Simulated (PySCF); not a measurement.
# CSe (SMILES [C][Se]) at CISD/STO-6G

What is the vertical ionisation energy of CSe at CISD/STO-6G? The job is set up through a Python script.

The results are computed with PySCF 2.14.0.

13 further runs of the same task are left out: 7 that didn't finish, 6 set aside as unsound or not needed.

### 1 The system as given

The species is CSe (2 atoms), meant as a singlet with charge 0. As SMILES, `[C][Se]`. The shape comes from GFN2-xTB, which is rough for such elements, and wasn't checked as a minimum.

Bond lengths: C1–Se2 1.654 Å.

### 2 A single-point energy at CISD/STO-6G

run.py

```python
# CSe
from pyscf import gto, scf, ci

mol = gto.M(
    atom='C 0.000000 0.000000 0.000000; Se 0.000000 0.000000 1.654260',
    verbose=3,
    max_memory=1860,
    charge=0,
    basis='sto-6g',
)

mf = scf.RHF(mol)
mf.conv_tol = 1e-10
mf.kernel()
if not mf.converged:
    mf = mf.newton().run(mf.mo_coeff, mf.mo_occ)

cisd = ci.CISD(mf, frozen=10)
cisd.kernel()
energy = cisd.e_tot
print('E = %.10f Eh' % energy)
```

Launch:

```sh
OMP_NUM_THREADS=1 python run.py
```

Standard output:

```text
converged SCF energy = -2425.33952555861
E(RCISD) = -2425.450450822359  E_corr = -0.1109252637535412
E = -2425.4504508224 Eh
```

Run time: 1.4 s. Hardware: 1 thread of AMD EPYC 7R43 (Zen 3), shared host; peak memory 0.098 GiB.

### 3 The doublet cation

run.py

```python
from pyscf import gto, ci

system = gto.Mole()
system.atom = [
    ('C', (0.000000, 0.000000, 0.000000)),
    ('Se', (0.000000, 0.000000, 1.654260)),
]
system.basis = 'sto-6g'
system.max_memory = 1860
system.verbose = 4
system.spin = 1
system.charge = 1
system.build()

mf = system.UHF()
mf.conv_tol = 1e-10
mf.kernel()
if not mf.converged:
    mf = mf.newton().run(mf.mo_coeff, mf.mo_occ)

cisd = ci.CISD(mf, frozen=10)
cisd.kernel()
energy = cisd.e_tot
print('Final energy', energy)
```

Launch:

```sh
OMP_NUM_THREADS=1 python run.py
```

Standard output:

```text
PySCF version 2.14.0

[INPUT] num. atoms = 2
[INPUT] num. electrons = 39
[INPUT] charge = 1
[INPUT] spin (= nelec alpha-beta = 2S) = 1
[INPUT] symmetry False subgroup None
[INPUT] Mole.unit = angstrom
[INPUT] Symbol           X                Y                Z      unit          X                Y                Z       unit  Magmom
[INPUT]  1 C      0.000000000000   0.000000000000   0.000000000000 AA    0.000000000000   0.000000000000   0.000000000000 Bohr   0.0
[INPUT]  2 Se     0.000000000000   0.000000000000   1.654260000000 AA    0.000000000000   0.000000000000   3.126098338823 Bohr   0.0

nuclear repulsion = 65.2570642025316
number of shells = 11
number of NR pGTOs = 138
number of NR cGTOs = 23
basis = sto-6g
ecp = {}

******** <class 'pyscf.scf.uhf.UHF'> ********
method = UHF
initial guess = minao
damping factor = 0
level_shift factor = 0
DIIS = <class 'pyscf.scf.diis.CDIIS'>
diis_start_cycle = 1
diis_space = 8
diis_damp = 0
SCF conv_tol = 1e-10
SCF conv_tol_grad = None
SCF max_cycles = 50
direct_scf = True
direct_scf_tol = 1e-13
number electrons alpha = 20  beta = 19
Set gradient conv threshold to 1e-05
init E= -2422.55802863978
[... the frontier-level lines of each cycle are left out ...]

cycle= 1 E= -2424.69864545497  delta_E= -2.14  |g|= 0.596  |ddm|= 1.59
[... 77 lines left out ...]
SCF not converged.
SCF energy = -2425.03257074443 after 50 cycles  <S^2> = 0.99696466  2S+1 = 2.2333514
[... 1 line left out ...]
******** <class 'pyscf.soscf.newton_ah.SecondOrderUHF'> ********
method = SecondOrderUHF
initial guess = minao
damping factor = 0
level_shift factor = 0
DIIS = <class 'pyscf.scf.diis.CDIIS'>
diis_start_cycle = 1
diis_space = 8
diis_damp = 0
SCF conv_tol = 1e-10
SCF conv_tol_grad = None
SCF max_cycles = 50
direct_scf = True
direct_scf_tol = 1e-13
number electrons alpha = 20  beta = 19
******** <class 'pyscf.scf.uhf.UHF'> Newton solver flags ********
SCF tol = 1e-10
conv_tol_grad = None
max. SCF cycles = 50
direct_scf = True
direct_scf_tol = 1e-13
max_cycle_inner = 12
max_stepsize = 0.05
ah_start_tol = 1e+09
ah_level_shift = 0
ah_conv_tol = 1e-12
ah_lindep = 1e-14
ah_start_cycle = 1
ah_max_cycle = 40
ah_grad_trust_region = 2.5
kf_interval = 4
kf_trust_region = 5
canonicalization = True
Set conv_tol_grad to 1e-05
Initial guess E= -2425.03257074443  |g|= 0.00153926
macro= 0  E= -2425.03247978076  delta_E= 9.09637e-05  |g|= 0.00153926  2 KF 8 JK
macro= 1  E= -2425.03250617117  delta_E= -2.63904e-05  |g|= 0.000849295  1 KF 5 JK
macro= 2  E= -2425.03986135099  delta_E= -0.00735518  |g|= 0.00434464  2 KF 10 JK
macro= 3  E= -2425.06769107417  delta_E= -0.0278297  |g|= 0.0255629  1 KF 6 JK
macro= 4  E= -2425.07553493072  delta_E= -0.00784386  |g|= 0.0377909  3 KF 13 JK
macro= 5  E= -2425.08243436705  delta_E= -0.00689944  |g|= 0.0278193  3 KF 13 JK
macro= 6  E= -2425.09608955176  delta_E= -0.0136552  |g|= 0.0421709  2 KF 7 JK
macro= 7  E= -2425.09714237171  delta_E= -0.00105282  |g|= 0.0177665  2 KF 5 JK
macro= 8  E= -2425.09714867671  delta_E= -6.30501e-06  |g|= 0.000174215  2 KF 8 JK
macro= 9  E= -2425.09714867671  delta_E= -1.36424e-12  |g|= 1.59112e-06  1 KF 2 JK
Canonicalize SCF orbitals
macro X = 10  E=-2425.09714867671  |g|= 1.59112e-06  total 20 KF 88 JK
converged SCF energy = -2425.09714867671  <S^2> = 1.8696649  2S+1 = 2.9118138

******** <class 'pyscf.ci.ucisd.UCISD'> ********
CISD nocc = (np.int64(10), np.int64(9)), nmo = (13, 13)
frozen orbitals 10
max_cycle = 50
direct = 0
conv_tol = 1e-09
max_cycle = 50
max_space = 12
lindep = 0
nroots = 1
Init t2, MP2 energy = -0.0485404901380258
UCISD converged
E(UCISD) = -2425.181759060038  E_corr = -0.08461038332296826
Final energy -2425.1817590600376
```

It took 1.9 s on 1 thread of AMD EPYC 7R43 (Zen 3), shared host; peak memory 0.11 GiB.

### 4 Summary of results

Level: CISD/STO-6G, 10 core orbitals frozen.

| quantity | value |
| --- | --- |
| singlet CSe: total energy | -2425.45045 Eh |
| singlet CSe: dipole moment (Hartree–Fock density) | 0.24 D |
| singlet CSe: HOMO energy (Hartree–Fock orbitals) | -9.40 eV |
| singlet CSe: LUMO energy (Hartree–Fock orbitals) | 5.47 eV |
| singlet CSe: HOMO–LUMO gap (Hartree–Fock orbitals) | 14.87 eV |
| singlet CSe: correlation energy (10 core orbitals frozen) | -110.9 mEh |
| doublet cation: total energy | -2425.18176 Eh |
| doublet cation: HOMO energy (Hartree–Fock orbitals) (highest over α and β) | -20.07 eV |
| doublet cation: LUMO energy (Hartree–Fock orbitals) (lowest over α and β) | -5.43 eV |
| doublet cation: correlation energy (10 core orbitals frozen) | -84.6 mEh |
| doublet cation: ⟨S²⟩ of the reference determinant | 1.870 |
| vertical ionisation energy (to the doublet cation) | 7.311 eV |

Removing an electron at fixed nuclei costs 7.31 eV (169 kcal/mol). In a minimal basis such a difference can be off by several eV, whatever the method. ⟨S²⟩ (doublet cation) is 1.87 where a pure doublet has 0.75: the reference is spin-contaminated.
